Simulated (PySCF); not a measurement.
# H₉NOSi₃: core binding energies at several levels of theory, part 3 of 4

PySCF 2.14.0. Atoms count from 0. The steps go on from the part before.

## 6. Core-electron binding energies: HF, X2C

The job: settings as JSON, then the geometry in Å.

```
{"job": {"kind": "xps", "xc": "HF"}, "charge": 0, "multiplicity": 1}
N     -1.336577    -1.857327     0.116144
Si    -0.461928    -0.534649    -0.614114
Si    -1.241437     1.644653    -0.152202
Si     1.732585    -0.590126     0.203146
O      2.200674     1.018910     0.205467
H     -1.323329    -1.926957     1.128767
H     -2.270217    -2.058373    -0.228725
H     -0.500029    -0.736379    -2.097755
H     -2.705946     1.758902    -0.458268
H     -1.063600     1.958885     1.301150
H     -0.514122     2.671043    -0.961166
H      2.669836    -1.432734    -0.608963
H      1.738698    -1.160592     1.594055
H      3.066837     1.230088     0.565479
```

Method: delta-SCF UKS HF, pcX-2 on the ionised atom, pcseg-1 elsewhere, spin-free X2C.

Log:

```text
ground state, core basis on atom 0 (N), 158 functions
  cycle   1  E = -1002.97504060  |g| = 5.52e-01
  cycle   2  E = -1003.04912159  |g| = 2.89e-01
  cycle   3  E = -1003.06625228  |g| = 6.91e-02
  cycle   4  E = -1003.06798018  |g| = 1.10e-02
  cycle   5  E = -1003.06805340  |g| = 3.43e-03
  cycle   6  E = -1003.06805837  |g| = 1.25e-03
  cycle   7  E = -1003.06805921  |g| = 3.00e-04
  E(ground) = -1003.06805921 Eh
hole in N 1s of atom 0
  cycle   1  E = -987.51731412  |g| = 1.84e+00
  cycle   2  E = -987.94592893  |g| = 1.00e+00
  cycle   3  E = -988.21064703  |g| = 1.05e-01
  cycle   4  E = -988.21453498  |g| = 2.10e-02
  cycle   5  E = -988.21505388  |g| = 1.17e-02
  cycle   6  E = -988.21523887  |g| = 5.93e-03
  cycle   7  E = -988.21528409  |g| = 1.95e-03
  cycle   8  E = -988.21529039  |g| = 5.37e-04
  cycle   9  E = -988.21529085  |g| = 1.83e-04
  E(ion) = -988.21529085 Eh   <S^2> = 0.7760   hole on atom = 1.000   binding energy = 404.164 eV
ground state, core basis on atom 1 (Si), 169 functions
  cycle   1  E = -1003.12495003  |g| = 7.35e-02
  cycle   2  E = -1003.12515957  |g| = 8.97e-03
  cycle   3  E = -1003.12517297  |g| = 4.29e-03
  cycle   4  E = -1003.12517722  |g| = 7.89e-04
  cycle   5  E = -1003.12517755  |g| = 2.00e-04
  E(ground) = -1003.12517755 Eh
hole in Si 1s of atom 1
  cycle   1  E = -934.18427771  |g| = 4.32e+00
  cycle   2  E = -935.12941107  |g| = 1.03e+00
  cycle   3  E = -935.24909148  |g| = 1.05e-01
  cycle   4  E = -935.25291093  |g| = 2.81e-02
  cycle   5  E = -935.25330322  |g| = 7.57e-03
  cycle   6  E = -935.25335301  |g| = 3.09e-03
  cycle   7  E = -935.25336969  |g| = 1.54e-03
  cycle   8  E = -935.25337685  |g| = 6.60e-04
  cycle   9  E = -935.25337836  |g| = 2.31e-04
  E(ion) = -935.25337836 Eh   <S^2> = 0.7549   hole on atom = 1.000   binding energy = 1846.886 eV
hole in Si 2p of atom 1
  cycle   1  E = -998.89702341  |g| = 1.21e+00
  cycle   2  E = -999.18984756  |g| = 4.29e-01
  cycle   3  E = -999.23228332  |g| = 3.68e-02
  cycle   4  E = -999.23309748  |g| = 1.61e-02
  cycle   5  E = -999.23329513  |g| = 6.60e-03
  cycle   6  E = -999.23335902  |g| = 3.30e-03
  cycle   7  E = -999.23338548  |g| = 1.42e-03
  cycle   8  E = -999.23339196  |g| = 4.43e-04
  E(ion) = -999.23339196 Eh   <S^2> = 0.7608   hole on atom = 1.002   binding energy = 105.901 eV
  2p3/2 = 105.709 eV   2p1/2 = 106.304 eV
ground state, core basis on atom 2 (Si), 169 functions
  cycle   1  E = -1003.11882049  |g| = 7.18e-02
  cycle   2  E = -1003.11897986  |g| = 5.85e-03
  cycle   3  E = -1003.11898802  |g| = 1.49e-03
  cycle   4  E = -1003.11898895  |g| = 6.44e-04
  cycle   5  E = -1003.11898914  |g| = 1.96e-04
  E(ground) = -1003.11898914 Eh
hole in Si 1s of atom 2
  cycle   1  E = -934.19515552  |g| = 4.32e+00
  cycle   2  E = -935.15526631  |g| = 1.01e+00
  cycle   3  E = -935.25700501  |g| = 8.26e-02
  cycle   4  E = -935.25882879  |g| = 2.13e-02
  cycle   5  E = -935.25904810  |g| = 7.12e-03
  cycle   6  E = -935.25909720  |g| = 2.93e-03
  cycle   7  E = -935.25911531  |g| = 1.63e-03
  cycle   8  E = -935.25912380  |g| = 8.16e-04
  cycle   9  E = -935.25912563  |g| = 3.91e-04
  E(ion) = -935.25912563 Eh   <S^2> = 0.7552   hole on atom = 1.000   binding energy = 1846.561 eV
hole in Si 2p of atom 2
  cycle   1  E = -998.90606082  |g| = 1.20e+00
  cycle   2  E = -999.20646956  |g| = 4.00e-01
  cycle   3  E = -999.23564788  |g| = 3.17e-02
  cycle   4  E = -999.23628911  |g| = 1.64e-02
  cycle   5  E = -999.23648000  |g| = 6.83e-03
  cycle   6  E = -999.23656937  |g| = 3.45e-03
  cycle   7  E = -999.23660240  |g| = 1.62e-03
  cycle   8  E = -999.23661084  |g| = 7.31e-04
  cycle   9  E = -999.23661193  |g| = 3.01e-04
  E(ion) = -999.23661193 Eh   <S^2> = 0.7629   hole on atom = 1.002   binding energy = 105.645 eV
  2p3/2 = 105.449 eV   2p1/2 = 106.043 eV
ground state, core basis on atom 3 (Si), 169 functions
  cycle   1  E = -1003.12813567  |g| = 7.62e-02
  cycle   2  E = -1003.12844910  |g| = 7.92e-03
  cycle   3  E = -1003.12846470  |g| = 1.92e-03
  cycle   4  E = -1003.12846618  |g| = 6.53e-04
  cycle   5  E = -1003.12846644  |g| = 1.74e-04
  E(ground) = -1003.12846644 Eh
hole in Si 1s of atom 3
  cycle   1  E = -934.17185566  |g| = 4.32e+00
  cycle   2  E = -935.11988982  |g| = 1.01e+00
  cycle   3  E = -935.22302626  |g| = 1.06e-01
  cycle   4  E = -935.22619627  |g| = 4.20e-02
  cycle   5  E = -935.22688830  |g| = 8.24e-03
  cycle   6  E = -935.22694717  |g| = 3.07e-03
  cycle   7  E = -935.22696436  |g| = 1.54e-03
  cycle   8  E = -935.22697031  |g| = 7.95e-04
  cycle   9  E = -935.22697181  |g| = 3.90e-04
  E(ion) = -935.22697181 Eh   <S^2> = 0.7545   hole on atom = 1.000   binding energy = 1847.694 eV
hole in Si 2p of atom 3
  cycle   1  E = -998.88607153  |g| = 1.21e+00
  cycle   2  E = -999.17636340  |g| = 4.05e-01
  cycle   3  E = -999.20881874  |g| = 4.49e-02
  cycle   4  E = -999.20969590  |g| = 2.35e-02
  cycle   5  E = -999.20998727  |g| = 7.14e-03
  cycle   6  E = -999.21006039  |g| = 3.55e-03
  cycle   7  E = -999.21008705  |g| = 1.69e-03
  cycle   8  E = -999.21009409  |g| = 7.42e-04
  cycle   9  E = -999.21009509  |g| = 2.93e-04
  E(ion) = -999.21009509 Eh   <S^2> = 0.7582   hole on atom = 1.002   binding energy = 106.624 eV
  2p3/2 = 106.419 eV   2p1/2 = 107.013 eV
ground state, core basis on atom 4 (O), 158 functions
  cycle   1  E = -1003.08742472  |g| = 3.51e-02
  cycle   2  E = -1003.08752947  |g| = 7.69e-03
  cycle   3  E = -1003.08753820  |g| = 4.40e-03
  cycle   4  E = -1003.08754150  |g| = 4.85e-04
  E(ground) = -1003.08754150 Eh
hole in O 1s of atom 4
  cycle   1  E = -982.51418552  |g| = 2.20e+00
  cycle   2  E = -983.04943857  |g| = 1.14e+00
  cycle   3  E = -983.31895753  |g| = 9.76e-02
  cycle   4  E = -983.32168807  |g| = 1.98e-02
  cycle   5  E = -983.32205257  |g| = 9.86e-03
  cycle   6  E = -983.32215386  |g| = 4.30e-03
  cycle   7  E = -983.32217184  |g| = 1.34e-03
  cycle   8  E = -983.32217421  |g| = 4.03e-04
  E(ion) = -983.32217421 Eh   <S^2> = 0.7682   hole on atom = 1.000   binding energy = 537.843 eV
```

It took 46 s on 1 thread of Arm Neoverse V1, shared host; peak memory 0.67 GiB.

The holes in one table. −ε is the ground-state orbital energy:

| hole | stands for | environment | ΔSCF (eV; 2p as the shell's mean) | −ε (eV) | ⟨S²⟩ |
| --- | --- | --- | --- | --- | --- |
| N1s on N0 | N0 | nitrogen bonded to Si, 2 H | 404.16 | 423.2 | 0.776 |
| Si1s on Si1 | Si1 | silicon bonded to N, 2 Si, H | 1846.89 | 1876.0 | 0.755 |
| Si2p on Si1 | Si1 | silicon bonded to N, 2 Si, H | 105.91 | 115.1 | 0.761 |
| Si1s on Si2 | Si2 | silicon bonded to Si, 3 H | 1846.56 | 1875.5 | 0.755 |
| Si2p on Si2 | Si2 | silicon bonded to Si, 3 H | 105.65 | 114.6 | 0.763 |
| Si1s on Si3 | Si3 | silicon bonded to O, Si, 2 H | 1847.69 | 1876.4 | 0.755 |
| Si2p on Si3 | Si3 | silicon bonded to O, Si, 2 H | 106.62 | 115.4 | 0.758 |
| O1s on O4 | O4 | oxygen bonded to Si, H | 537.84 | 559.8 | 0.768 |

With the spin-orbit splitting: Si1 2p3/2 105.71, 2p1/2 106.30 eV; Si2 2p3/2 105.45, 2p1/2 106.04 eV; Si3 2p3/2 106.42, 2p1/2 107.01 eV. The table gives each 2p level as the mean over the whole 2p shell (two parts 2p3/2, one part 2p1/2), which differs a little from the single hole in the log.

## 7. X-ray photoelectron lines: SCAN, X2C

Same as in step 6 but for these lines:

```diff
@@ -1,2 +1,2 @@
-{"job": {"kind": "xps", "xc": "HF"}, "charge": 0, "multiplicity": 1}
+{"job": {"kind": "xps", "basis": "pcX-1"}, "charge": 0, "multiplicity": 1}
 N     -1.336577    -1.857327     0.116144
```

Method: delta-SCF UKS SCAN, pcX-1 on the ionised atom, pcseg-1 elsewhere, spin-free X2C.

Log:

```text
ground state, core basis on atom 0 (N), 137 functions
  cycle   1  E = -1005.40138040  |g| = 7.89e-01
  cycle   2  E = -1005.04467008  |g| = 1.53e+00
  cycle   3  E = -1005.52165910  |g| = 1.05e-01
  cycle   4  E = -1005.52354974  |g| = 6.73e-02
  cycle   5  E = -1005.52440457  |g| = 1.72e-02
  cycle   6  E = -1005.52447897  |g| = 3.14e-03
  cycle   7  E = -1005.52448027  |g| = 9.20e-04
  cycle   8  E = -1005.52447849  |g| = 1.56e-04
  E(ground) = -1005.62372660 Eh
hole in N 1s of atom 0
  cycle   1  E = -989.95627470  |g| = 1.85e+00
  cycle   2  E = -988.37499227  |g| = 2.34e+00
  cycle   3  E = -990.41765498  |g| = 7.13e-01
  cycle   4  E = -990.57122678  |g| = 4.73e-01
  cycle   5  E = -990.65093044  |g| = 1.19e-01
  cycle   6  E = -990.65728771  |g| = 2.48e-02
  cycle   7  E = -990.65770549  |g| = 5.11e-03
  cycle   8  E = -990.65772576  |g| = 1.75e-03
  cycle   9  E = -990.65773039  |g| = 8.54e-04
  cycle  10  E = -990.65773080  |g| = 2.69e-04
  E(ion) = -990.75605221 Eh   <S^2> = 0.7645   hole on atom = 1.000   binding energy = 404.570 eV
ground state, core basis on atom 1 (Si), 149 functions
  cycle   1  E = -1005.62089677  |g| = 1.84e-01
  cycle   2  E = -1005.62010983  |g| = 7.61e-02
  cycle   3  E = -1005.61952916  |g| = 8.84e-02
  cycle   4  E = -1005.62138975  |g| = 6.19e-03
  cycle   5  E = -1005.62139392  |g| = 2.43e-03
  cycle   6  E = -1005.62139302  |g| = 1.77e-04
  E(ground) = -1005.68037482 Eh
hole in Si 1s of atom 1
  cycle   1  E = -936.69581177  |g| = 4.35e+00
  cycle   2  E = -936.71525012  |g| = 2.15e+00
  cycle   3  E = -937.31756180  |g| = 8.02e-01
  cycle   4  E = -937.71991761  |g| = 2.83e-01
  cycle   5  E = -937.76114589  |g| = 1.28e-01
  cycle   6  E = -937.76849003  |g| = 3.60e-02
  cycle   7  E = -937.76913168  |g| = 5.55e-03
  cycle   8  E = -937.76914028  |g| = 4.59e-03
  cycle   9  E = -937.76914743  |g| = 1.26e-03
  cycle  10  E = -937.76914842  |g| = 2.12e-04
  E(ion) = -937.83629310 Eh   <S^2> = 0.7523   hole on atom = 1.000   binding energy = 1846.131 eV
hole in Si 2p of atom 1
  cycle   1  E = -1001.35280667  |g| = 1.23e+00
  cycle   2  E = -1001.12395865  |g| = 1.16e+00
  cycle   3  E = -1001.63878389  |g| = 2.64e-01
  cycle   4  E = -1001.68363050  |g| = 9.91e-02
  cycle   5  E = -1001.68672387  |g| = 6.24e-02
  cycle   6  E = -1001.68879069  |g| = 3.08e-03
  cycle   7  E = -1001.68879250  |g| = 2.85e-03
  cycle   8  E = -1001.68879607  |g| = 9.23e-04
  cycle   9  E = -1001.68879524  |g| = 2.57e-04
  E(ion) = -1001.75925130 Eh   <S^2> = 0.7516   hole on atom = 1.002   binding energy = 106.699 eV
  2p3/2 = 106.474 eV   2p1/2 = 107.095 eV
ground state, core basis on atom 2 (Si), 149 functions
  cycle   1  E = -1005.62028591  |g| = 1.81e-01
  cycle   2  E = -1005.62028565  |g| = 3.98e-02
  cycle   3  E = -1005.62024291  |g| = 3.79e-02
  cycle   4  E = -1005.62066202  |g| = 9.78e-03
  cycle   5  E = -1005.62067942  |g| = 2.93e-03
  cycle   6  E = -1005.62068277  |g| = 2.91e-04
  E(ground) = -1005.67979758 Eh
hole in Si 1s of atom 2
  cycle   1  E = -936.71336957  |g| = 4.35e+00
  cycle   2  E = -936.76178054  |g| = 2.12e+00
  cycle   3  E = -937.30279084  |g| = 8.62e-01
  cycle   4  E = -937.67510848  |g| = 4.49e-01
  cycle   5  E = -937.76783018  |g| = 1.75e-01
  cycle   6  E = -937.78336172  |g| = 2.96e-02
  cycle   7  E = -937.78390817  |g| = 1.06e-02
  cycle   8  E = -937.78394768  |g| = 6.22e-03
  cycle   9  E = -937.78396261  |g| = 1.42e-03
  cycle  10  E = -937.78396263  |g| = 2.26e-04
  E(ion) = -937.85137455 Eh   <S^2> = 0.7524   hole on atom = 1.000   binding energy = 1845.705 eV
hole in Si 2p of atom 2
  cycle   1  E = -1001.36910232  |g| = 1.23e+00
  cycle   2  E = -1001.16873660  |g| = 1.12e+00
  cycle   3  E = -1001.61849271  |g| = 3.78e-01
  cycle   4  E = -1001.69254639  |g| = 1.52e-01
  cycle   5  E = -1001.70174774  |g| = 4.92e-02
  cycle   6  E = -1001.70327314  |g| = 9.97e-03
  cycle   7  E = -1001.70330572  |g| = 6.09e-03
  cycle   8  E = -1001.70331958  |g| = 1.54e-03
  cycle   9  E = -1001.70332060  |g| = 2.62e-04
  E(ion) = -1001.77393972 Eh   <S^2> = 0.7528   hole on atom = 1.002   binding energy = 106.284 eV
  2p3/2 = 106.084 eV   2p1/2 = 106.704 eV
ground state, core basis on atom 3 (Si), 149 functions
  cycle   1  E = -1005.62094540  |g| = 1.85e-01
  cycle   2  E = -1005.62089579  |g| = 5.05e-02
  cycle   3  E = -1005.62070777  |g| = 5.68e-02
  cycle   4  E = -1005.62142928  |g| = 1.36e-02
  cycle   5  E = -1005.62146540  |g| = 1.89e-03
  cycle   6  E = -1005.62146594  |g| = 1.77e-04
  E(ground) = -1005.68132386 Eh
hole in Si 1s of atom 3
  cycle   1  E = -936.68340985  |g| = 4.35e+00
  cycle   2  E = -935.34906505  |g| = 2.43e+00
  cycle   3  E = -932.79919734  |g| = 2.46e+00
  cycle   4  E = -937.43039612  |g| = 8.05e-01
  cycle   5  E = -937.62259745  |g| = 5.52e-01
  cycle   6  E = -937.74201032  |g| = 6.96e-02
  cycle   7  E = -937.74392265  |g| = 4.77e-02
  cycle   8  E = -937.74498655  |g| = 1.34e-02
  cycle   9  E = -937.74509011  |g| = 3.17e-03
  cycle  10  E = -937.74509815  |g| = 8.82e-04
  cycle  11  E = -937.74509899  |g| = 1.95e-04
  E(ion) = -937.81272876 Eh   <S^2> = 0.7522   hole on atom = 1.000   binding energy = 1846.799 eV
hole in Si 2p of atom 3
  cycle   1  E = -1001.34042257  |g| = 1.23e+00
  cycle   2  E = -999.93794124  |g| = 1.56e+00
  cycle   3  E = -1001.31932318  |g| = 7.76e-01
  cycle   4  E = -1001.64402108  |g| = 1.61e-01
  cycle   5  E = -1001.65592917  |g| = 1.46e-01
  cycle   6  E = -1001.66524145  |g| = 5.07e-02
  cycle   7  E = -1001.66617587  |g| = 1.40e-02
  cycle   8  E = -1001.66627317  |g| = 3.21e-03
  cycle   9  E = -1001.66628015  |g| = 8.95e-04
  cycle  10  E = -1001.66628048  |g| = 2.77e-04
  E(ion) = -1001.73716708 Eh   <S^2> = 0.7513   hole on atom = 1.002   binding energy = 107.326 eV
  2p3/2 = 107.074 eV   2p1/2 = 107.697 eV
ground state, core basis on atom 4 (O), 137 functions
  cycle   1  E = -1005.52612760  |g| = 3.49e-02
  cycle   2  E = -1005.52613650  |g| = 2.59e-02
  cycle   3  E = -1005.52637286  |g| = 7.44e-03
  cycle   4  E = -1005.52638600  |g| = 4.15e-03
  cycle   5  E = -1005.52638854  |g| = 6.61e-04
  cycle   6  E = -1005.52639073  |g| = 1.22e-04
  E(ground) = -1005.62477405 Eh
hole in O 1s of atom 4
  cycle   1  E = -984.92900561  |g| = 2.21e+00
  cycle   2  E = -982.65974591  |g| = 2.56e+00
  cycle   3  E = -985.20152425  |g| = 1.01e+00
  cycle   4  E = -985.66001713  |g| = 4.02e-01
  cycle   5  E = -985.72338036  |g| = 1.45e-01
  cycle   6  E = -985.73273025  |g| = 3.92e-02
  cycle   7  E = -985.73388782  |g| = 7.08e-03
  cycle   8  E = -985.73391911  |g| = 1.64e-03
  cycle   9  E = -985.73392237  |g| = 6.11e-04
  cycle  10  E = -985.73392209  |g| = 2.02e-04
  E(ion) = -985.83394848 Eh   <S^2> = 0.7611   hole on atom = 1.000   binding energy = 538.536 eV
```

It took 46 s on 1 thread of Arm Neoverse V1, shared host; peak memory 0.56 GiB.

The holes in one table. −ε is the ground-state orbital energy:

| hole | stands for | environment | ΔSCF (eV; 2p as the shell's mean) | −ε (eV) | ⟨S²⟩ |
| --- | --- | --- | --- | --- | --- |
| N1s on N0 | N0 | nitrogen bonded to Si, 2 H | 404.57 | 385.5 | 0.764 |
| Si1s on Si1 | Si1 | silicon bonded to N, 2 Si, H | 1846.13 | 1793.4 | 0.752 |
| Si2p on Si1 | Si1 | silicon bonded to N, 2 Si, H | 106.68 | 96.2 | 0.752 |
| Si1s on Si2 | Si2 | silicon bonded to Si, 3 H | 1845.71 | 1792.9 | 0.752 |
| Si2p on Si2 | Si2 | silicon bonded to Si, 3 H | 106.29 | 95.8 | 0.753 |
| Si1s on Si3 | Si3 | silicon bonded to O, Si, 2 H | 1846.80 | 1793.7 | 0.752 |
| Si2p on Si3 | Si3 | silicon bonded to O, Si, 2 H | 107.28 | 96.5 | 0.751 |
| O1s on O4 | O4 | oxygen bonded to Si, H | 538.54 | 516.4 | 0.761 |

With the spin-orbit splitting: Si1 2p3/2 106.47, 2p1/2 107.09 eV; Si2 2p3/2 106.08, 2p1/2 106.70 eV; Si3 2p3/2 107.07, 2p1/2 107.70 eV. The table gives each 2p level as the mean over the whole 2p shell (two parts 2p3/2, one part 2p1/2), which differs a little from the single hole in the log.

(Part 3 of 4 ends here.)
